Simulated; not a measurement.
# Li3ZrN: what a guessed cell relaxes into, part 4 of 4

Where does this trial cell of Li3ZrN go when cell and atoms are let free?

DFT PBE, scalar-relativistic, plane waves, PAW.

**8. Relaxation repeated from the relaxed cell**

Contents of input.yaml:

```yaml
crystal:
  lattice:
    - [5.5785621229, 0.0, 0.0]
    - [0.0, 5.5785621229, 0.0]
    - [0.0, 0.0, 5.5785621229]
  atoms:
    - { symbol: Li, position: [0.0, 0.5, 0.5], spin: 0.22 }
    - { symbol: Li, position: [0.5, 0.0, 0.5], spin: 0.22 }
    - { symbol: Li, position: [0.5, 0.5, 0.0], spin: 0.22 }
    - { symbol: Zr, position: [0.5, 0.5, 0.5], spin: 1.8 }
    - { symbol: "N", position: [0.0, 0.0, 0.0], spin: -2.55 }
basis:
  ecutwfc: 420
kpoints:
  mp_grid: { grid: [8, 8, 8] }
hamiltonian:
  xc: pbe
scf:
  occupations: { method: gaussian, width: 0.1 }
output:
  forces: true
  stress: true
  eigenvalues: true
  populations: true
  write_density: true
  write_potential: true
  elf: true
  volumetric_format: npy
magnetization:
  spin_polarized: true
relax:
  adjacent_minimum: "off"
  f_tol: 0.01
  max_steps: 80
  cell: { stress_tol: 0.05 }
```

Started as:

```bash
dft run input.yaml --threads 1 --pin off --max-ram 2560MiB --backend cpu --events-out ev --progress --plain --runs-dir out
```

The program printed:

```text
Warning: RAYON_NUM_THREADS=1 ignored (pool sized by the plan → 1); use --threads N
Engine: dft, x86_64-unknown-linux-gnu
Pseudopotentials: kind: paw
Pseudopotential: Li, paw, valence charge 3, recommended cutoff 420 eV (normal), Li.paw
Pseudopotential: Zr, paw, valence charge 12, recommended cutoff 420 eV (normal), Zr.paw
Pseudopotential: N, paw, valence charge 5, recommended cutoff 420 eV (normal), N.paw
Functional definition: PBE
  parameter kappa = 0.804
  parameter beta = 0.06672455060314922
  exchange = pbe_x(kappa = kappa, mu = beta*pi^2/3)
  correlation = pbe_c(beta = beta)
Crystal: 5 atoms, lattice volume = 173.607 Å³
Basis set: ecut = 420 eV, 3407 PW (Γ), exchange–correlation on 80×80×80 points (8 copies of the dense FFT grid, shifted against one another)
Bands: 21, of which v1, the nominal top of the filled ones, is band 13 counted from 1 (12 counted from 0)
Symmetry: 48 space group operations
Space group: Pm-3m (ITA 221), of the structure as read, at distance tolerance 5.6e-5 Å
Magnetic group: BNS 221.92 (UNI 1594), of the structure as read, at distance tolerance 5.6e-5 Å
k-points: 35 of 512
Non-local potential: Li, projectors of the file, l = 0: 3, l = 1: 2, l = 2: 1
Non-local potential: Zr, projectors of the file, l = 0: 3, l = 1: 2, l = 2: 2, l = 3: 2
Non-local potential: N, projectors of the file, l = 0: 2, l = 1: 2, l = 2: 1
PAW form: soft (Blöchl's): semilocal exchange-correlation on the pseudo side does not see the compensation charge
PAW one-centre angular grid: Li, 110 points (default); XC on 64 Gauss nodes
PAW one-centre angular grid: Zr, 590 points (default); XC on 64 Gauss nodes
PAW one-centre angular grid: N, 110 points (default); XC on 64 Gauss nodes
Starting moments: Σ|m| = 5.01 μB on 5 of 5 sites
Initial wavefunctions: pseudopotential atomic-orbital guess
Functional: x = pbe(κ = 0.804, μ = 0.2195149727645171), c = pbe(β = 0.06672455060314922)
SCF iter   1: F=—  HF=-5172.246680 eV  |F-HF|=—  |Δ(HF+E_count)|=         —  Δρ=4.11e-2 (↑3.21e-2 ↓4.11e-2)  dr2=2.12e1  dr2_m=2.93e-1  M=0.853 μB ∫|m|=5.362 μB  β_m=0.30  ethr=3.10e-3  ⟨swp⟩=6.0  Hψ=7344  notcnv=0
Mixer restart at iter 1: flushing history
preconditioner: auto → Kerker (q_TF=auto, 1.988 Å⁻¹)  [metal: Δε(μ)=0.001 eV  Ē_g=3.642 eV  σ=0.100 eV  W_gap=0.01  n_scr=26 (ndim 8)  ℏωp=9.8 eV  f_vac=0.000  D(μ)=14.28/eV (n_scr^D=170)]
spin=Collinear: Kerker preconditioning applied to the charge; magnetization (m = ρ↑ − ρ↓) channel mixes plain (no charge-response kernel on spin).
SCF iter   2: F=—  HF=-5172.237528 eV  |F-HF|=—  |Δ(HF+E_count)|=   9.15e-3  Δρ=2.44e-2 (↑2.44e-2 ↓1.44e-2)  dr2=8.76e0  dr2_m=1.24e-1  M=1.264 μB ∫|m|=6.091 μB  β_m=0.49  ethr=3.10e-3  ⟨swp⟩=2.7  Hψ=3067  notcnv=0  defer=59
SCF iter   3: F=—  HF=-5171.260995 eV  |F-HF|=—  |Δ(HF+E_count)|=   9.77e-1  Δρ=1.01e-2 (↑8.44e-3 ↓1.01e-2)  dr2=1.23e0  dr2_m=5.14e-2  M=1.994 μB ∫|m|=6.984 μB  β_m=0.74  ethr=3.10e-3  ⟨swp⟩=3.4  Hψ=3339  notcnv=0  defer=59
SCF iter   4: F=—  HF=-5171.280212 eV  |F-HF|=—  |Δ(HF+E_count)|=   1.92e-2  Δρ=7.15e-3 (↑7.15e-3 ↓3.30e-3)  dr2=2.01e-1  dr2_m=2.54e-2  M=2.004 μB ∫|m|=6.716 μB  β_m=0.87  ethr=3.10e-3  ⟨swp⟩=2.0  Hψ=2905  notcnv=0  defer=73
SCF iter   5: F=—  HF=-5171.474298 eV  |F-HF|=—  |Δ(HF+E_count)|=         —  Δρ=2.84e-3 (↑2.84e-3 ↓1.41e-3)  dr2=4.08e-2  dr2_m=1.74e-3  M=2.000 μB ∫|m|=6.607 μB  β_m=0.87  ethr=7.74e-4  ⟨swp⟩=2.5  Hψ=2803  notcnv=0  defer=72
Mixer restart at iter 5: flushing history
SCF iter   6: F=—  HF=-5171.486121 eV  |F-HF|=—  |Δ(HF+E_count)|=   1.18e-2  Δρ=1.43e-3 (↑6.76e-4 ↓1.43e-3)  dr2=4.99e-3  dr2_m=5.10e-4  M=2.000 μB ∫|m|=6.629 μB  β_m=0.90  ethr=1.57e-4  ⟨swp⟩=2.0  Hψ=2558  notcnv=0  defer=72
SCF iter   7: F=—  HF=-5171.489963 eV  |F-HF|=—  |Δ(HF+E_count)|=   3.84e-3  Δρ=4.18e-4 (↑4.18e-4 ↓3.46e-4)  dr2=1.97e-3  dr2_m=1.17e-4  M=2.000 μB ∫|m|=6.653 μB  β_m=0.95  ethr=1.92e-5  ⟨swp⟩=2.1  Hψ=2182  notcnv=0  defer=72
SCF iter   8: F=—  HF=-5171.490592 eV  |F-HF|=—  |Δ(HF+E_count)|=   6.29e-4  Δρ=1.66e-4 (↑1.66e-4 ↓1.64e-4)  dr2=7.91e-4  dr2_m=3.37e-6  M=2.000 μB ∫|m|=6.654 μB  β_m=0.97  ethr=7.58e-6  ⟨swp⟩=2.1  Hψ=1683  notcnv=0  defer=72
SCF iter   9: F=—  HF=-5171.490818 eV  |F-HF|=—  |Δ(HF+E_count)|=   2.26e-4  Δρ=2.28e-4 (↑2.28e-4 ↓6.59e-5)  dr2=1.61e-4  dr2_m=2.14e-5  M=2.000 μB ∫|m|=6.643 μB  β_m=0.99  ethr=3.04e-6  ⟨swp⟩=2.0  Hψ=1807  notcnv=0  defer=72
SCF iter  10: F=—  HF=-5171.490918 eV  |F-HF|=—  |Δ(HF+E_count)|=   1.00e-4  Δρ=5.26e-5 (↑5.26e-5 ↓1.59e-5)  dr2=8.60e-6  dr2_m=1.57e-6  M=2.000 μB ∫|m|=6.641 μB  β_m=0.99  ethr=6.19e-7  ⟨swp⟩=2.0  Hψ=1894  notcnv=0  defer=72
SCF iter  11: F=—  HF=-5171.491005 eV  |F-HF|=—  |Δ(HF+E_count)|=   8.75e-5  Δρ=6.51e-6 (↑6.25e-6 ↓6.51e-6)  dr2=3.56e-7  dr2_m=1.14e-8  M=2.000 μB ∫|m|=6.642 μB  β_m=1.00  ethr=3.31e-8  ⟨swp⟩=2.0  Hψ=2095  notcnv=0  defer=72
SCF iter  12: F=—  HF=-5171.491006 eV  |F-HF|=—  |Δ(HF+E_count)|=   6.04e-7  Δρ=4.62e-6 (↑4.62e-6 ↓1.24e-6)  dr2=1.50e-7  dr2_m=8.50e-9  M=2.000 μB ∫|m|=6.642 μB  β_m=1.00  ethr=1.37e-9  ⟨swp⟩=2.0  Hψ=1865  notcnv=0  defer=72
SCF iter  13: F=—  HF=-5171.491006 eV  |F-HF|=—  |Δ(HF+E_count)|=   3.29e-8  Δρ=1.78e-6 (↑1.78e-6 ↓6.01e-7)  dr2=1.39e-8  dr2_m=1.55e-9  M=2.000 μB ∫|m|=6.642 μB  β_m=1.00  ethr=5.75e-10  ⟨swp⟩=2.0  Hψ=1712  notcnv=0  defer=72
SCF iter  14: F=-5171.491006 eV  HF=-5171.491006 eV  |F-HF|=2.63e-9  |Δ(HF+E_count)|=   6.98e-9  Δρ=8.80e-7 (↑8.80e-7 ↓2.17e-7)  dr2=4.66e-9  dr2_m=3.12e-10  M=2.000 μB ∫|m|=6.642 μB  ethr=5.36e-11  ⟨swp⟩=10.4  Hψ=8202  notcnv=0
SCF 1 converged in 14 iterations: F = -5171.491006 eV  dr2 = 4.66e-9
relax step   1: F+E_penalty+E_count = -5171.49100593 eV  Δ(F+E_penalty+E_count) = +0.000e0 eV  max|allowed force component| = 9.068e-29 eV/Å  Δτ_max = 0.0000 Å  P = +0.006 GPa  Ω = 173.607 Å³  (14 SCF iters, dr2 threshold 1.00e-7 eV, accepted)
Initial density: handed on by an earlier stage of this run
Starting moments: Σ|m| = 5.01 μB on 5 of 5 sites; this step starts from the density that it was given
Initial wavefunctions: pseudopotential atomic-orbital guess (no wavefunctions were taken with the density)
iter 1 solved again at ethr=4.95e-8 eV; its pass at ethr=3.10e-3 eV (dr2=1.29e-5 eV) is discarded
SCF iter   1: F=—  HF=-5171.491006 eV  |F-HF|=—  |Δ(HF+E_count)|=         —  Δρ=4.11e-7 (↑4.11e-7 ↓2.38e-7)  dr2=9.61e-10  dr2_m=7.48e-11  M=2.000 μB ∫|m|=6.642 μB  β_m=0.65  ethr=4.95e-8  ⟨swp⟩=3.1  Hψ=11102  notcnv=0
eigensolver tolerance schedule: the retry pair's looser diagonalisation over-reported the residual by 13395.49 of it (diagonalisation noise at 0.27 of the residual, at the tolerance the schedule requests for it); recorded, not acted on — ethr = c·dr2/N_el stays at c = 1.0e-1
preconditioner: auto → none  [metal: Δε(μ)=0.023 eV  Ē_g=2.939 eV  σ=0.100 eV  W_gap=0.13  n_scr=6 (ndim 8)  ℏωp=8.9 eV  f_vac=0.000  D(μ)=4.02/eV (n_scr^D=26)]
SCF iter   2: F=—  HF=-5171.491006 eV  |F-HF|=—  |Δ(HF+E_count)|=   4.69e-7  Δρ=2.14e-7 (↑2.14e-7 ↓1.42e-7)  dr2=2.88e-10  dr2_m=1.57e-11  M=2.000 μB ∫|m|=6.642 μB  β_m=0.43  ethr=3.70e-12  ⟨swp⟩=2.7  Hψ=2689  notcnv=0
SCF iter   3: F=—  HF=-5171.491006 eV  |F-HF|=—  |Δ(HF+E_count)|=  7.82e-11  Δρ=1.14e-7 (↑1.14e-7 ↓6.78e-8)  dr2=5.03e-11  dr2_m=5.87e-12  M=2.000 μB ∫|m|=6.642 μB  β_m=0.55  ethr=1.11e-12  ⟨swp⟩=2.5  Hψ=2148  notcnv=0
SCF iter   4: F=—  HF=-5171.491006 eV  |F-HF|=—  |Δ(HF+E_count)|=  1.56e-10  Δρ=1.07e-7 (↑1.07e-7 ↓8.14e-8)  dr2=1.24e-10  dr2_m=1.28e-12  M=2.000 μB ∫|m|=6.642 μB  β_m=0.44  ethr=1.00e-12  ⟨swp⟩=2.0  Hψ=1764  notcnv=0
SCF iter   5: F=-5171.491006 eV  HF=-5171.491006 eV  |F-HF|=2.73e-12  |Δ(HF+E_count)|=  9.09e-13  Δρ=1.92e-8 (↑1.92e-8 ↓1.34e-8)  dr2=3.31e-12  dr2_m=7.68e-14  M=2.000 μB ∫|m|=6.642 μB  ethr=1.00e-12  ⟨swp⟩=3.4  Hψ=5079  notcnv=0
SCF 2 converged in 5 iterations: F = -5171.491006 eV  dr2 = 3.31e-12
relax step   2: F+E_penalty+E_count = -5171.49100594 eV  Δ(F+E_penalty+E_count) = -3.334e-9 eV  max|allowed force component| = 1.862e-28 eV/Å  Δτ_max = 0.0000 Å  P = +0.006 GPa  Ω = 173.607 Å³  stress off target by 5.92e-3 GPa  SCF on the basis re-selected at this cell (its energy is not comparable with the rows above)  (5 SCF iters)
basis re-selected at this cell: Δ(F+E_penalty+E_count) = -3.334e-9 eV, ΔP = +0.000 GPa vs the last step (what re-selecting the basis moved, of the pressure what is left beyond the Pulay correction that the steps carried, after the strain that the cell walked since its last selection, with what the two solves' SCF thresholds leave and, on support functions, any second-order correction that the steps lacked; it is no measure of the basis error at this ecutwfc). This SCF's stress stands 5.92e-3 GPa from its target on what of the cell is left free (relax.cell.stress_tol is 5.00e-2 GPa) and its largest allowed force component is 1.86e-28 eV/Å (relax.f_tol is 1.00e-2 eV/Å): within both
SCF converged after 5 iterations
Magnetization: 2.0000 μB (14.0000 up, 12.0000 down)
Absolute magnetization: 6.6418 μB (∫|ρ↑−ρ↓|, with the PAW one-centre terms)
Spin contamination: 2.1738 ħ² per cell (⟨S²⟩ above its minimum at these occupations)
Per-site moments (μB) at R_I (Å): [(0.19883721128600018, 1.150578437848125), (0.19883721128600015, 1.150578437848125), (0.19883721128600054, 1.150578437848125), (1.634079599509582, 1.150578437848125), (-2.315343270054406, 1.6271636313788673)]
Free energy (F): -5171.491006 eV
Harris-Foulkes:  -5171.491006 eV  (|F-HF|=2.73e-12)
Internal energy: -5171.470892 eV  (E = F + TS)
E sigma→0 (E₀):  -5171.480949 eV
Entropy (-TS):   -0.020114 eV (-4.023 meV/atom)
Fermi energy:    0.825195 eV
--- Per-component energies (eV) ---
  E_band       = -557.579072
  E_kinetic    = 514.214103
  E_local      = -2035.016501  (includes V_loc(G=0)·N_el)
  E_nonlocal   = 33.374413
  E_hartree    = 682.396919
  E_xc         = -244.816856
  E_vxc        = -296.548702  (∫ρ·V_xc dr)
  E_paw        = -3144.689503  (= ΣΔE_a)
  E_vpaw       = -138.396393  (= ΣTr[D̂ρ^β])
  E_aug_tail   = 0.000163  (compensation charges beyond the density's cutoff)
  E_ewald      = -976.933631
  E_smearing   = -0.020114  (= −TS)
  E_closure    = -0.000000  (closes the sum)
  Σ components = -5171.491006   (vs F -5171.491006, Δ=0.00e0)
--- Forces (eV/Å), atoms counted from 1 ---
  atom   1  Li     0.00000000     0.00000000     0.00000000
  atom   2  Li    -0.00000000    -0.00000000    -0.00000000
  atom   3  Li     0.00000000    -0.00000000     0.00000000
  atom   4  Zr     0.00000000    -0.00000000     0.00000000
  atom   5  N     -0.00000000    -0.00000000    -0.00000000
  max |Σ_I F_I| component: 2.89e-28 eV/Å
--- Stress (GPa, compression-positive) ---
        0.005916      -0.000000       0.000000
       -0.000000       0.005916       0.000000
        0.000000       0.000000       0.005916
  P = ⅓ Tr σ = 0.0059 GPa (0.059 kbar)
--- Band table (eV; the first three rows and the last of 70) ---
  k-point 0 ↑: bands = ["-48.5012", "-46.4589", "-46.4589", "-46.4580", "-26.7011", "-26.7011", "-26.7011", "-9.4089", "-2.0961", "0.1747", "0.1747", "0.9988", "0.9988", "0.9988", "1.2017", "1.2017", "1.2017", "2.5118", "2.5118", "2.5118", "5.3419"]
  k-point 1 ↑: bands = ["-48.5012", "-46.4589", "-46.4589", "-46.4581", "-26.7011", "-26.7011", "-26.7007", "-9.4078", "-2.0645", "0.1452", "0.1859", "0.8953", "0.8953", "0.9521", "1.2051", "1.3188", "1.3188", "2.2943", "2.4884", "2.4884", "5.0101"]
  k-point 2 ↑: bands = ["-48.5010", "-46.4590", "-46.4589", "-46.4582", "-26.7010", "-26.7010", "-26.6999", "-9.4052", "-1.9819", "0.0922", "0.2136", "0.7561", "0.7561", "0.7708", "1.2134", "1.5073", "1.5073", "1.9567", "2.4100", "2.4100", "4.6096"]
  k-point 34 ↓: bands = ["-47.3874", "-46.3352", "-46.3352", "-46.3352", "-25.3808", "-25.3808", "-25.3808", "-12.8622", "-1.5961", "-1.5961", "-1.5961", "0.4174", "1.6527", "1.6527", "1.6527", "2.1758", "2.1758", "2.5246", "2.5246", "2.5246", "5.6579"]
--- Relaxed structure (1 steps of the walk, 1 accepted, 1 SCFs on fresh bases) ---
  F+E_penalty+E_count = -5171.49100594 eV   max|allowed force component| = 1.862e-28 eV/Å   (the final SCF, on the basis selected at the relaxed cell)
  cell:  # Å, volume = 173.6068 Å³
    - [5.5785621229, 0.0, 0.0]
    - [0.0, 5.5785621229, 0.0]
    - [0.0, 0.0, 5.5785621229]
  atoms:
    - { symbol: Li, position: [0.0, 0.49999999999999994, 0.49999999999999994] }
    - { symbol: Li, position: [0.49999999999999994, 0.0, 0.49999999999999994] }
    - { symbol: Li, position: [0.49999999999999994, 0.49999999999999994, 0.0] }
    - { symbol: Zr, position: [0.49999999999999994, 0.49999999999999994, 0.49999999999999994] }
    - { symbol: N, position: [0.0, 0.0, 0.0] }
--- Löwdin populations: 5 sites ---
  site symbol       q [e]    m [muB]
     0     Li      2.5599     0.2423
     1     Li      2.5599     0.2423
     2     Li      2.5599     0.2423
     3     Zr     12.5717     3.3788
     4      N      5.3965    -2.4141
  spilling = 0.013537 (of n_electrons = 26.000000)
```

It took 17 s on 1 thread of AMD EPYC 9R45 (Zen 5), shared host; peak memory 0.61 GiB.

Relaxation path:

| step | E - E(step 1) (eV/cell) | largest force component (eV/Å) | pressure (GPa) | volume (Å³) |
| --- | --- | --- | --- | --- |
| 1 | 0.0000 | 0.0000 | 0.01 | 173.61 |
| 2 | 0.0000 | 0.0000 | 0.01 | 173.61 |

Step 1 is the start. Step 2 repeats the geometry before it on a plane-wave basis chosen anew for that cell, so its energy need not be comparable with the rows above.

|  | before | after | change |
| --- | --- | --- | --- |
| a (Å) | 5.579 | 5.579 | 0.0 % |
| b (Å) | 5.579 | 5.579 | 0.0 % |
| c (Å) | 5.579 | 5.579 | 0.0 % |
| volume (Å³/atom) | 34.72 | 34.72 | 0.0 % |
| shortest distance (Å) | 2.789 | 2.789 | 0.0 % |
| space group (0.01 Å) | Pm-3m | Pm-3m | same |

The run keeps the 48 symmetry operations of the start, so it could not have lowered the symmetry.

By site:

```tsv
atom	moment in the atom's sphere (μB)	Löwdin electrons
Li1	0.20	2.56
Li2	0.20	2.56
Li3	0.20	2.56
Zr4	1.63	12.57
N5	-2.32	5.40
```

The Löwdin counts miss 0.35 of the 26 electrons, which the atomic orbitals do not span, so they are no charges.

Density in a lattice plane of the grid's cell (edges 5.58 and 5.58 Å, at 0.500 of the third edge), which holds Li and Zr.

Values in e/Å³, 12 rows by 12 columns:
```
0.01 0.01 0.02 0.02 0.04 0.28 1.77 0.28 0.04 0.02 0.02 0.01
0.01 0.02 0.02 0.03 0.06 0.09 0.11 0.09 0.06 0.03 0.02 0.02
0.02 0.02 0.03 0.05 0.09 0.15 0.20 0.15 0.09 0.05 0.03 0.02
0.04 0.04 0.06 0.09 0.18 0.56 1.04 0.56 0.18 0.09 0.06 0.04
1.75 0.28 0.09 0.15 0.56 2.57 3.85 2.57 0.56 0.15 0.09 0.28
9.45 1.77 0.11 0.20 1.04 3.85 2.81 3.85 1.04 0.20 0.11 1.77
1.75 0.28 0.09 0.15 0.56 2.57 3.85 2.57 0.56 0.15 0.09 0.28
0.04 0.04 0.06 0.09 0.18 0.56 1.04 0.56 0.18 0.09 0.06 0.04
0.02 0.02 0.03 0.05 0.09 0.15 0.20 0.15 0.09 0.05 0.03 0.02
0.01 0.02 0.02 0.03 0.06 0.09 0.11 0.09 0.06 0.03 0.02 0.02
0.01 0.01 0.02 0.02 0.04 0.28 1.77 0.28 0.04 0.02 0.02 0.01
0.01 0.01 0.01 0.02 0.04 1.75 9.45 1.75 0.04 0.02 0.01 0.01
```
Columns run along the first of these edges and rows up along the second, over one cell in 12 and 12 even steps from the bottom left corner. Atoms in the plane (fractional): Li at (0.00, 0.50), Li at (0.50, 0.00), Zr at (0.50, 0.50).

ELF in the same plane.

Ten even steps from '0' (0.00) to '9' (1.00):
```
001112210048984001221110
111123321002320012332111
111234444211011244443211
112344555555455555544321
112445443445554434454421
001355422234543222455310
000245322357775322354200
420035433577777533453002
984025445775357754452048
996125556872027865552169
984025445775357754452048
420035433577777533453002
000245322357775322354200
001355422234543222455310
112445443445554434454421
112344555555455555544321
111234444211011244443211
111123321002320012332111
001112210048984001221110
000111100179997100111100
```
Columns run along the first of these edges and rows up along the second, over one cell in 24 and 20 even steps from the bottom left corner. Atoms in the plane (fractional): Li at (0.00, 0.50), Li at (0.50, 0.00), Zr at (0.50, 0.50).

Both are smooth fields of the valence electrons: close to the nuclei they are not physical.

Spin density (up less down) in a lattice plane of the grid's cell (edges 5.58 and 5.58 Å, at 0.500 of the third edge), which holds Li and Zr.

Ten even steps from '0' (0.00 e/Å³) to '9' (0.43 e/Å³):
```
000000000000000000000000
000000000000000000000000
000000000000000000000000
000000000111111100000000
000000001122222110000000
000000011234543211000000
000000112347974321100000
000001123468986432110000
000011236765656763211000
000011247985558974211000
000011236765656763211000
000001123468986432110000
000000112347974321100000
000000011234543211000000
000000001122222110000000
000000000111111100000000
000000000000000000000000
000000000000000000000000
000000000000000000000000
000000000000000000000000
```
Columns run along the first of these edges and rows up along the second, over one cell in 24 and 20 even steps from the bottom left corner. Atoms in the plane (fractional): Li at (0.00, 0.50), Li at (0.50, 0.00), Zr at (0.50, 0.50).

Outside the cores ELF peaks at 0.87 in the shell around N, 0.7 Å from N; 0.60 on the Li–Zr line, 1.2 Å from Li; 0.55 beside Li, off the lines to its neighbours, 1.4 Å from Li.

**9. Results**

What follows sums up all 4 parts. Changes of volume or cell count from the first structure of part 1.

| quantity | value |
| --- | --- |
| symmetry at the end (tolerance 0.05 Å) | space group Pm-3m (No. 221) |
| conventional cell | a = 5.579 Å, b = 5.579 Å, c = 5.579 Å, α = 90.00°, β = 90.00°, γ = 90.00° |
| volume | 34.72 Å³/atom |
| energy over the elements (uncorrected; H, N, O, F and Cl as molecules) | +2.09 eV/atom |
| gap on the mesh | none (metal) |
| total moment | 2.00 μB/cell |

What this shows: The space group Pm-3m (No. 221) is kept, and the volume per atom grows by 180.5 % from the first guess. The formation energy is positive, so the separate elements lie lower. No finished test with a distortion of lower symmetry is shown, so the end may be a saddle point. Other magnetic orders were not searched.
